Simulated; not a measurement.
# (110) slab of zincblende CuCl, 9.4 Å thick as cut, bare faces, part 2 of 3

unnamed code, PAW. Earlier steps stand in the parts before.

## Step 3: HSE06 on the final geometry

Contents of in.yaml:

```yaml
crystal:
  lattice:
    - [2.644843, -2.644843, 0.000000]
    - [0.000000, 0.000000, 5.289687]
    - [-15.804497, -15.804497, 0.000000]
  atoms:
    - { symbol: Cu, position: [0.998802, 0.126233, 0.626909] }
    - { symbol: Cu, position: [0.999215, 0.909508, 0.322472] }
    - { symbol: Cu, position: [0.999115, 0.948067, 0.434514] }
    - { symbol: Cu, position: [0.499072, 0.448021, 0.565057] }
    - { symbol: Cu, position: [0.498425, 0.409331, 0.677099] }
    - { symbol: Cu, position: [0.499137, 0.626398, 0.372661] }
    - { symbol: Cl, position: [0.999089, 0.238369, 0.531722] }
    - { symbol: Cl, position: [0.998490, 0.254250, 0.721026] }
    - { symbol: Cl, position: [0.999122, 0.283283, 0.371839] }
    - { symbol: Cl, position: [0.499084, 0.738452, 0.467830] }
    - { symbol: Cl, position: [0.498824, 0.783233, 0.627782] }
    - { symbol: Cl, position: [0.499194, 0.754305, 0.278553] }
kpoints:
  mp_grid: { grid: [4, 3, 1] }
hamiltonian:
  xc: hse06
scf:
  occupations: { method: fermi_dirac, width: 0.01 }
output:
  forces: true
  eigenvalues: true
  populations: true
  eigenstates: { kpoints: [[0, 0, 0]], e_range: [-4.0, 4.0], localisation: true }
```

On the command line:

```bash
> dft run in.yaml --threads 2 --pin off --max-ram 19000MiB --runs-dir r --events-out ev --progress --plain --backend cuda --devices 0, --max-vram 18GiB
```

What it wrote:

```text
Pseudopotentials: kind: paw
Functional definition: HSE06
  parameter a = 0.25
  parameter omega = 0.11/bohr
  exchange = pbe_x - a*pbe_x_sr(omega) + a*exact_x_sr(omega)
  correlation = pbe_c
Crystal: 12 atoms, lattice volume = 442.222 Å³
Basis set: ecut = 420 eV, 8671 PW (Γ), exchange–correlation on 54×72×300 points (8 copies of the dense FFT grid, shifted against one another)
Bands: 94, of which v1, the nominal top of the filled ones, is band 78 counted from 1 (77 counted from 0)
Symmetry: 1 space group operations
Space group: P1 (ITA 1), of the structure as read, at distance tolerance 7.6e-5 Å
k-points: 7 of 12 (time reversal used)
Non-local potential: Cu, projectors of the file, l = 0: 3, l = 1: 2, l = 2: 3, l = 3: 1
Non-local potential: Cl, projectors of the file, l = 0: 2, l = 1: 2, l = 2: 2
PAW form: soft (Blöchl's): semilocal exchange-correlation on the pseudo side does not see the compensation charge
PAW frozen core: Cu, regenerated for the run's functional, and the local potential with it (the file was generated under x = pbe(κ = 0.804, μ = 0.2195149727645171), c = pbe(β = 0.06672455060314922))
PAW frozen core: Cl, regenerated for the run's functional, and the local potential with it (the file was generated under x = pbe(κ = 0.804, μ = 0.2195149727645171), c = pbe(β = 0.06672455060314922))
PAW one-centre angular grid: Cu, 590 points (default); XC on 64 Gauss nodes
PAW one-centre angular grid: Cl, 110 points (default); XC on 64 Gauss nodes
Initial density: superposition of atomic densities (neutral atoms: chi_scale 0, normalization atom), corrected by the library's trained network
Initial wavefunctions: pseudopotential atomic-orbital guess
Functional: x = pbe(κ = 0.804, μ = 0.2195149727645171), c = pbe(β = 0.06672455060314922), warm-up for x = pbe(κ = 0.804, μ = 0.2195149727645171) + 0.25 (exact − pbe) at short range (hse, ω = 0.20786987370883472 Å⁻¹), c = pbe(β = 0.06672455060314922); HSE06 as pw.x's `hse` composes it (authors' and Libxc's form: `xc: wpbeh`)
SCF iter   1: F=—  HF=-46232.866504 eV  |F-HF|=—  |Δ(HF+E_count)|=         —  Δρ=2.30e-3  dr2=2.45e-2  ethr=1.77e-3  ⟨swp⟩=15.4  Hψ=3437  notcnv=0
preconditioner: auto → none  [insulator: Δε(μ)=1.612 eV  Ē_g=9.444 eV  σ=0.010 eV  W_gap=1.00  n_scr=92 (ndim 8)  ℏωp=18.4 eV  f_vac=0.509  D(μ)=0.00/eV (n_scr^D=0)]
SCF iter   2: F=—  HF=-46232.873524 eV  |F-HF|=—  |Δ(HF+E_count)|=   7.02e-3  Δρ=4.08e-3  dr2=5.87e-2  ethr=1.57e-5  ⟨swp⟩=7.9  Hψ=2262  notcnv=0  defer=9
SCF iter   3: F=—  HF=-46232.863832 eV  |F-HF|=—  |Δ(HF+E_count)|=   9.69e-3  Δρ=1.45e-3  dr2=7.51e-3  ethr=1.57e-5  ⟨swp⟩=6.3  Hψ=1953  notcnv=0  defer=6
SCF iter   4: F=—  HF=-46232.863036 eV  |F-HF|=—  |Δ(HF+E_count)|=   7.96e-4  Δρ=6.64e-4  dr2=1.28e-3  ethr=4.81e-6  ⟨swp⟩=6.1  Hψ=1729  notcnv=0  defer=3
iter 5 solved again at ethr=6.98e-8 eV; its pass at ethr=8.24e-7 eV (dr2=1.09e-4 eV) is discarded
SCF iter   5: F=-46232.862876 eV  HF=-46232.862923 eV  |F-HF|=4.74e-5  |Δ(HF+E_count)|=   1.13e-4  Δρ=1.98e-4  dr2=1.07e-4  ethr=6.98e-8  ⟨swp⟩=2.6  Hψ=2965  notcnv=0
SCF 1 stopped early in 5 iterations: F = -46232.862876 eV  dr2 = 1.07e-4
Initial density: handed on by an earlier stage of this run
Initial wavefunctions: those handed on with the density
Functional: x = pbe(κ = 0.804, μ = 0.2195149727645171) + 0.25 (exact − pbe) at short range (hse, ω = 0.20786987370883472 Å⁻¹), c = pbe(β = 0.06672455060314922); HSE06 as pw.x's `hse` composes it (authors' and Libxc's form: `xc: wpbeh`)
Exchange kernel: α = 0.2500, screened, ω = 0.2079 Å⁻¹, Wigner–Seitz truncation, v(0) = 1035.9083 eV·Å³, q-mesh 4×3×1, nearest image of the exchange supercell L = 14.96 Å, pair-density grid 18×25×100, without the augmentation charges, whose exchange is taken in its separable form by FFT convolution over the k-point mesh (sized by the pseudopotential files, 27×36×150 at the most), smooth part of the [...]
Frozen-core exchange: fock
SCF iter   1: F=—  HF=-46233.200624 eV  |F-HF|=—  |Δ(HF+E_count)|=         —  Δρ=2.87e-2  dr2=2.45e0  ethr=6.84e-7  ⟨swp⟩=18.0  Hψ=3653  notcnv=2
preconditioner: auto → none  [insulator: Δε(μ)=3.396 eV  Ē_g=11.798 eV  σ=0.010 eV  W_gap=1.00  n_scr=92 (ndim 8)  ℏωp=18.4 eV  f_vac=0.508  D(μ)=0.00/eV (n_scr^D=0)]
SCF iter   2: F=—  HF=-46233.220073 eV  |F-HF|=—  |Δ(HF+E_count)|=   1.94e-2  Δρ=2.33e-2  dr2=1.68e0  ethr=6.84e-7  ⟨swp⟩=10.9  Hψ=3579  notcnv=0  defer=21
SCF iter   3: F=—  HF=-46232.690170 eV  |F-HF|=—  |Δ(HF+E_count)|=   5.30e-1  Δρ=4.89e-3  dr2=8.64e-2  ethr=6.84e-7  ⟨swp⟩=8.4  Hψ=3360  notcnv=0  defer=16
SCF iter   4: F=—  HF=-46232.785289 eV  |F-HF|=—  |Δ(HF+E_count)|=   9.51e-2  Δρ=4.44e-3  dr2=6.81e-2  ethr=6.84e-7  ⟨swp⟩=8.3  Hψ=2836  notcnv=0  defer=17
SCF iter   5: F=—  HF=-46232.778341 eV  |F-HF|=—  |Δ(HF+E_count)|=   6.95e-3  Δρ=3.13e-3  dr2=3.92e-2  ethr=6.84e-7  ⟨swp⟩=7.4  Hψ=2878  notcnv=0  defer=9
SCF iter   6: F=—  HF=-46232.769937 eV  |F-HF|=—  |Δ(HF+E_count)|=   8.40e-3  Δρ=6.04e-4  dr2=1.66e-3  ethr=6.84e-7  ⟨swp⟩=5.7  Hψ=2355  notcnv=0
SCF iter   7: F=—  HF=-46232.771141 eV  |F-HF|=—  |Δ(HF+E_count)|=   1.20e-3  Δρ=2.61e-4  dr2=2.86e-4  ethr=6.84e-7  ⟨swp⟩=6.4  Hψ=1985  notcnv=0  defer=4
SCF iter   8: F=-46232.771043 eV  HF=-46232.771058 eV  |F-HF|=1.46e-5  |Δ(HF+E_count)|=   8.34e-5  Δρ=6.33e-5  dr2=3.55e-5  ethr=1.64e-7  ⟨swp⟩=3.1  Hψ=1414  notcnv=0
SCF 2 stopped early in 8 iterations: F = -46232.771043 eV  dr2 = 3.55e-5
  Residual-converged pass: ⟨swp⟩=5.0  Hψ=2228  notcnv=0  max |occ|·‖R‖ = 6.4e-6 eV (tolerance 6.7e-6 eV)  dr2=3.42e-5  dr2_onsite=4.13e-6  max |Δocc| = 0.0e0
hybrid outer 1: dexx = +1.054e-1 eV, tail = 6.00e-4 eV
SCF iter   1: F=—  HF=-46232.770254 eV  |F-HF|=—  |Δ(HF+E_count)|=         —  Δρ=1.52e-4  dr2=7.93e-5  ethr=1.92e-6  ⟨swp⟩=8.3  Hψ=1532  notcnv=0
preconditioner: auto → none  [insulator: Δε(μ)=3.113 eV  Ē_g=11.463 eV  σ=0.010 eV  W_gap=1.00  n_scr=92 (ndim 8)  ℏωp=18.4 eV  f_vac=0.511  D(μ)=0.00/eV (n_scr^D=0)]
SCF iter   2: F=—  HF=-46232.770249 eV  |F-HF|=—  |Δ(HF+E_count)|=   4.60e-6  Δρ=6.82e-5  dr2=2.61e-5  ethr=4.49e-8  ⟨swp⟩=4.0  Hψ=1888  notcnv=0
SCF iter   3: F=—  HF=-46232.770245 eV  |F-HF|=—  |Δ(HF+E_count)|=   4.19e-6  Δρ=1.77e-5  dr2=1.72e-6  ethr=1.07e-8  ⟨swp⟩=3.1  Hψ=1408  notcnv=0
SCF iter   4: F=—  HF=-46232.770252 eV  |F-HF|=—  |Δ(HF+E_count)|=   7.09e-6  Δρ=2.07e-5  dr2=1.35e-6  ethr=4.15e-10  ⟨swp⟩=6.9  Hψ=2311  notcnv=0  defer=5
SCF iter   5: F=—  HF=-46232.770252 eV  |F-HF|=—  |Δ(HF+E_count)|=   3.37e-7  Δρ=3.98e-6  dr2=9.50e-8  ethr=4.15e-10  ⟨swp⟩=3.6  Hψ=1426  notcnv=0
SCF iter   6: F=—  HF=-46232.770252 eV  |F-HF|=—  |Δ(HF+E_count)|=   1.96e-7  Δρ=3.36e-6  dr2=3.74e-8  ethr=3.85e-11  ⟨swp⟩=6.9  Hψ=1953  notcnv=0  defer=11
SCF iter   7: F=—  HF=-46232.770252 eV  |F-HF|=—  |Δ(HF+E_count)|=   9.82e-9  Δρ=1.88e-6  dr2=1.54e-8  ethr=2.08e-11  ⟨swp⟩=4.6  Hψ=1580  notcnv=0  defer=1
SCF iter   8: F=—  HF=-46232.770252 eV  |F-HF|=—  |Δ(HF+E_count)|=   2.23e-9  Δρ=9.47e-7  dr2=4.25e-9  ethr=6.68e-12  ⟨swp⟩=4.3  Hψ=1549  notcnv=0  defer=1
SCF iter   9: F=-46232.770252 eV  HF=-46232.770252 eV  |F-HF|=3.13e-9  |Δ(HF+E_count)|=   1.29e-8  Δρ=9.64e-7  dr2=3.06e-9  ethr=6.20e-12 (applied; sched 1.54e-12)  ⟨swp⟩=6.1  Hψ=1618  notcnv=0  defer=15
SCF 3 converged in 9 iterations: F = -46232.770252 eV  dr2 = 3.06e-9
  Residual-converged pass: ⟨swp⟩=3.0  Hψ=1344  notcnv=0  max |occ|·‖R‖ = 9.5e-7 eV (tolerance 1.1e-6 eV)  dr2=3.06e-9  dr2_onsite=1.19e-9  max |Δocc| = 0.0e0
[... from here the SCF cycle lines were not kept, up to the last twenty ...]
hybrid outer 2: dexx = +8.505e-6 eV, tail = 4.58e-7 eV, Δε = 1.32e-2 eV (about 5.21e-4 eV left of the loop's levels), ΔF = 1.07e-2 eV/Å (tail 1.99e-3)
SCF iter   1: F=—  HF=-46232.770252 eV  |F-HF|=—  |Δ(HF+E_count)|=         —  Δρ=4.02e-6  dr2=5.20e-8  ethr=1.47e-9  ⟨swp⟩=12.9  Hψ=1577  notcnv=0
preconditioner: auto → none  [insulator: Δε(μ)=3.112 eV  Ē_g=11.464 eV  σ=0.010 eV  W_gap=1.00  n_scr=92 (ndim 8)  ℏωp=18.4 eV  f_vac=0.511  D(μ)=0.00/eV (n_scr^D=0)]
SCF iter   2: F=-46232.770252 eV  HF=-46232.770252 eV  |F-HF|=1.49e-8  |Δ(HF+E_count)|=   5.28e-9  Δρ=2.01e-6  dr2=1.21e-8  ethr=2.93e-11  ⟨swp⟩=4.0  Hψ=1774  notcnv=0
SCF 4 converged in 2 iterations: F = -46232.770252 eV  dr2 = 1.21e-8
  Residual-converged pass: ⟨swp⟩=3.0  Hψ=1318  notcnv=0  max |occ|·‖R‖ = 1.7e-6 eV (tolerance 1.9e-6 eV)  dr2=1.21e-8  dr2_onsite=7.01e-9  max |Δocc| = 0.0e0
hybrid outer 3: dexx = +9.833e-9 eV, tail = 3.84e-8 eV, Δε = 4.88e-4 eV (about 2.31e-4 eV left of the loop's levels), ΔF = 6.56e-4 eV/Å (tail 4.66e-4)
NSCF: frozen V_eff on 1 k-points
hybrid SCF converged: 3 outer / 19 inner (+5 warm-up), last move |dexx| = 9.83e-9 eV, tail = 3.84e-8 eV
Stability not checked: this state was not tested for a lower state beside it, because the functional holds exact exchange (a hybrid, or Hartree-Fock), whose exchange loop this test does not read (fock_operator; see scf.lower_state_search)
Free energy (F): -46232.770252 eV
Harris-Foulkes:  -46232.770252 eV  (|F-HF|=1.49e-8)
Internal energy: -46232.770252 eV  (E = F + TS)
E sigma→0 (E₀):  -46232.770252 eV
Fermi energy:    1.478662 eV
--- Per-component energies (eV) ---
  E_band       = -4464.857442
  E_kinetic    = 2775.240024
  E_local      = -151421.927307  (includes V_loc(G=0)·N_el)
  E_nonlocal   = 2653.594143
  E_hartree    = 73173.294873
  E_xc         = -935.377933
  E_vxc        = -1119.715516  (∫ρ·V_xc dr)
  E_exx        = -748.998267  (= α·E_x^exact, valence–valence)
  E_paw        = -13534.610616  (= ΣΔE_a)
  E_vpaw       = -2200.652824  (= ΣTr[D̂ρ^β])
  E_aug_tail   = 0.002116  (compensation charges beyond the density's cutoff)
  E_ewald      = 41808.031207
  E_core_change = -2.018495  (= ΣΔE_core)
  E_smearing   = -0.000000  (= −TS)
  E_closure    = 0.000003  (closes the sum)
  Σ components = -46232.770252   (vs F -46232.770252, Δ=1.46e-11)
--- Forces (eV/Å), atoms counted from 1 ---
  atom   1  Cu    -0.00084802     0.00093693    -0.31524040
  atom   2  Cu     0.27937459     0.27996663     0.24027429
  atom   3  Cu    -0.18306178    -0.18250522     0.14490846
  atom   4  Cu     0.18234317     0.18163972     0.14621057
  atom   5  Cu    -0.27856449    -0.28064184     0.24063630
  atom   6  Cu     0.00090188     0.00053722    -0.31635172
  atom   7  Cl     0.05041331     0.05141456    -0.02935298
  atom   8  Cl    -0.20823921    -0.20806258    -0.10353037
  atom   9  Cl     0.02618190     0.02622156     0.06443462
  atom  10  Cl    -0.05451243    -0.05518562    -0.03132932
  atom  11  Cl    -0.02320206    -0.02331965     0.06197749
  atom  12  Cl     0.20922301     0.20900860    -0.10271145
  max |Σ_I F_I| component: 7.45e-5 eV/Å
--- Band table (eV; the first three rows and the last of 7) ---
  k-point 0: bands = ["-116.3746", "-116.3743", "-116.1056", "-116.1053", "-116.0783", "-116.0779", "-72.2918", "-72.2913", "-72.2525", "-72.2523", "-72.1500", "-72.1498", "-72.0575", "-72.0574", "-72.0196", "-72.0194", "-71.9585", "-71.9581", "-71.9084", "-71.9081", "-71.9061", "-71.9058", "-71.8812", "-71.8808", "-17.6448", "-17.2159", "-17.0432", "-16.9811", "-16.7102", "-16.6893", "-6.0768", "-6.0177", "-5.9394", "-5.6147", "-5.2193", "-5.1474", "-5.1341", "-5.0628", "-4.8075", "-4.7484", "-4.6816", "-4.5465", "-4.5055", "-4.4192", "-3.9264", "-3.8715", "-3.6043", "-3.5521", "-2.9864", "-2.9240", "-2.6868", "-2.6693", "-2.3346", "-2.3290", "-2.2817", "-2.2761", "-1.9651", "-1.9079", "-1.8357", "-1.8194", "-1.6907", "-1.6780", "-1.6301", "-1.6024", "-1.5099", "-1.5096", "-1.4829", "-1.4474", "-1.1683", "-1.0884", "-0.8049", "-0.6538", "-0.5862", "-0.4440", "-0.3109", "-0.2527", "-0.0859", "-0.0757", "3.1155", "3.4177", "5.2571", "5.3831", "5.9746", "6.5093", "6.5528", "6.7302", "7.1283", "7.1355", "7.7822", "8.0076", "8.1878", "8.6519", "8.7741", "9.2992"]
  k-point 1: bands = ["-116.3746", "-116.3743", "-116.1056", "-116.1053", "-116.0783", "-116.0779", "-72.2918", "-72.2913", "-72.2525", "-72.2523", "-72.1500", "-72.1499", "-72.0575", "-72.0574", "-72.0196", "-72.0194", "-71.9585", "-71.9581", "-71.9084", "-71.9081", "-71.9061", "-71.9058", "-71.8812", "-71.8808", "-17.4931", "-17.2303", "-16.9926", "-16.9816", "-16.8005", "-16.7832", "-6.4277", "-6.3812", "-5.9499", "-5.5736", "-5.1032", "-5.0996", "-4.9952", "-4.8540", "-4.8213", "-4.7660", "-4.7470", "-4.7059", "-4.5877", "-4.4977", "-3.9337", "-3.9096", "-3.6802", "-3.6705", "-2.8313", "-2.8018", "-2.5627", "-2.5452", "-2.4737", "-2.4105", "-2.2927", "-2.2196", "-1.9728", "-1.9611", "-1.8582", "-1.8470", "-1.6708", "-1.6560", "-1.6392", "-1.6189", "-1.3747", "-1.2805", "-1.2738", "-1.1481", "-1.1064", "-0.9390", "-0.6634", "-0.6276", "-0.4870", "-0.4526", "-0.3728", "-0.3651", "-0.2336", "-0.2278", "3.8145", "3.9538", "5.4452", "5.5753", "5.9486", "6.1493", "6.5048", "6.7750", "7.1123", "7.2909", "7.9018", "8.0342", "8.4712", "8.5715", "8.6263", "8.6995"]
  k-point 2: bands = ["-116.3746", "-116.3743", "-116.1056", "-116.1052", "-116.0783", "-116.0779", "-72.2918", "-72.2914", "-72.2527", "-72.2525", "-72.1499", "-72.1497", "-72.0575", "-72.0574", "-72.0197", "-72.0194", "-71.9584", "-71.9581", "-71.9084", "-71.9081", "-71.9061", "-71.9057", "-71.8811", "-71.8807", "-17.4632", "-17.1060", "-16.9133", "-16.9077", "-16.6788", "-16.6584", "-6.0295", "-5.9685", "-5.8191", "-5.5649", "-5.4485", "-5.3315", "-5.2014", "-5.1749", "-5.0595", "-4.8898", "-4.7917", "-4.3683", "-4.3451", "-4.2542", "-4.2404", "-4.1885", "-3.8366", "-3.8242", "-2.9046", "-2.8976", "-2.7215", "-2.7053", "-2.3537", "-2.2925", "-2.2182", "-2.2178", "-1.9869", "-1.9140", "-1.8725", "-1.8458", "-1.7294", "-1.6690", "-1.6663", "-1.6110", "-1.5933", "-1.5742", "-1.4651", "-1.3805", "-1.2607", "-1.0756", "-1.0704", "-0.9944", "-0.9034", "-0.7094", "-0.5536", "-0.5196", "-0.4404", "-0.3316", "3.3380", "3.4898", "5.9092", "6.0946", "6.2141", "6.9144", "7.1177", "7.2518", "7.4268", "7.6775", "7.8243", "7.9551", "7.9685", "8.4387", "8.9538", "8.9677"]
  k-point 6: bands = ["-116.3746", "-116.3743", "-116.1056", "-116.1053", "-116.0783", "-116.0780", "-72.2919", "-72.2914", "-72.2529", "-72.2527", "-72.1498", "-72.1496", "-72.0576", "-72.0575", "-72.0197", "-72.0195", "-71.9584", "-71.9580", "-71.9084", "-71.9081", "-71.9060", "-71.9057", "-71.8811", "-71.8806", "-17.1398", "-17.1392", "-16.7403", "-16.7400", "-16.6758", "-16.6755", "-6.4046", "-6.4038", "-5.9252", "-5.9247", "-5.6599", "-5.6594", "-5.0287", "-5.0284", "-4.8137", "-4.8134", "-4.7119", "-4.7117", "-4.2842", "-4.2838", "-4.0830", "-4.0827", "-3.8366", "-3.8360", "-2.8353", "-2.8351", "-2.6545", "-2.6542", "-2.4672", "-2.4668", "-2.2725", "-2.2720", "-2.1297", "-2.1296", "-1.9353", "-1.9352", "-1.7929", "-1.7927", "-1.6477", "-1.6475", "-1.6082", "-1.6080", "-1.4222", "-1.4217", "-1.2952", "-1.2946", "-1.2158", "-1.2154", "-1.1129", "-1.1124", "-0.7927", "-0.7923", "-0.4152", "-0.4147", "4.3685", "4.3695", "5.5806", "5.5816", "6.8007", "6.8016", "7.1237", "7.1245", "8.2272", "8.2283", "8.5446", "8.5454", "9.0756", "9.0759", "9.2184", "9.2185"]
--- Löwdin populations: 12 sites ---
  site symbol       q [e]
     0     Cu     18.4031
     1     Cu     18.4045
     2     Cu     18.4034
     3     Cu     18.4035
     4     Cu     18.4045
     5     Cu     18.4031
     6     Cl      7.4546
     7     Cl      7.4406
     8     Cl      7.5029
     9     Cl      7.4545
    10     Cl      7.5029
    11     Cl      7.4406
  spilling = 0.005012 (of n_electrons = 156.000000)
```

Wall time 17 s (1 × NVIDIA H100 80GB HBM3 with 2 threads of AMD EPYC 7R13, shared host); peak host memory 2 GiB.

Top filled level -0.076 eV, lowest empty level 3.037 eV: 3.11 eV apart at a 4×3×1 mesh.

On these atoms HSE06 leaves forces up to 0.46 eV/Å (on Cu5), as they were relaxed at another level of theory (and may have been on other k points).

Planar mean of the electrostatic potential energy along c, from the vacuum level:

(z (Å), v (eV)): (0.00, 0.00), (0.45, 0.00), (0.75, 0.00), (1.19, 0.00), (1.49, 0.00), (1.94, 0.00), (2.24, 0.00), (2.68, 0.00), (2.98, 0.00), (3.43, 0.00), (3.73, 0.00), (4.17, -0.02), (4.47, -0.06), (4.92, -0.26), (5.22, -0.74), (5.66, -3.43), (5.96, -5.82), (6.41, -7.54), (6.71, -8.20), (7.15, -8.11), (7.60, -9.41), (7.90, -11.74), (8.34, -13.36), (8.64, -11.56), (9.09, -7.09), (9.39, -7.42), (9.83, -9.45), (10.13, -10.16), (10.58, -7.87), (10.88, -6.04), (11.32, -5.24), (11.62, -7.03), (12.07, -9.71), (12.37, -10.03), (12.81, -7.93), (13.11, -6.95), (13.56, -9.96), (13.86, -12.84), (14.30, -12.63), (14.60, -10.51), (15.05, -8.26), (15.50, -8.22), (15.79, -7.90), (16.24, -6.59), (16.54, -4.64), (16.99, -1.21), (17.28, -0.42), (17.73, -0.09), (18.03, -0.03), (18.48, -0.01), (18.77, 0.00), (19.22, 0.00), (19.52, 0.00), (19.97, 0.00), (20.26, 0.00), (20.71, 0.00), (21.01, 0.00), (21.46, 0.00), (21.75, 0.00), (22.20, 0.00)

The top filled level lies 6.57 eV and the lowest empty level 3.46 eV below the vacuum level.

(Continued in part 3 of 3.)
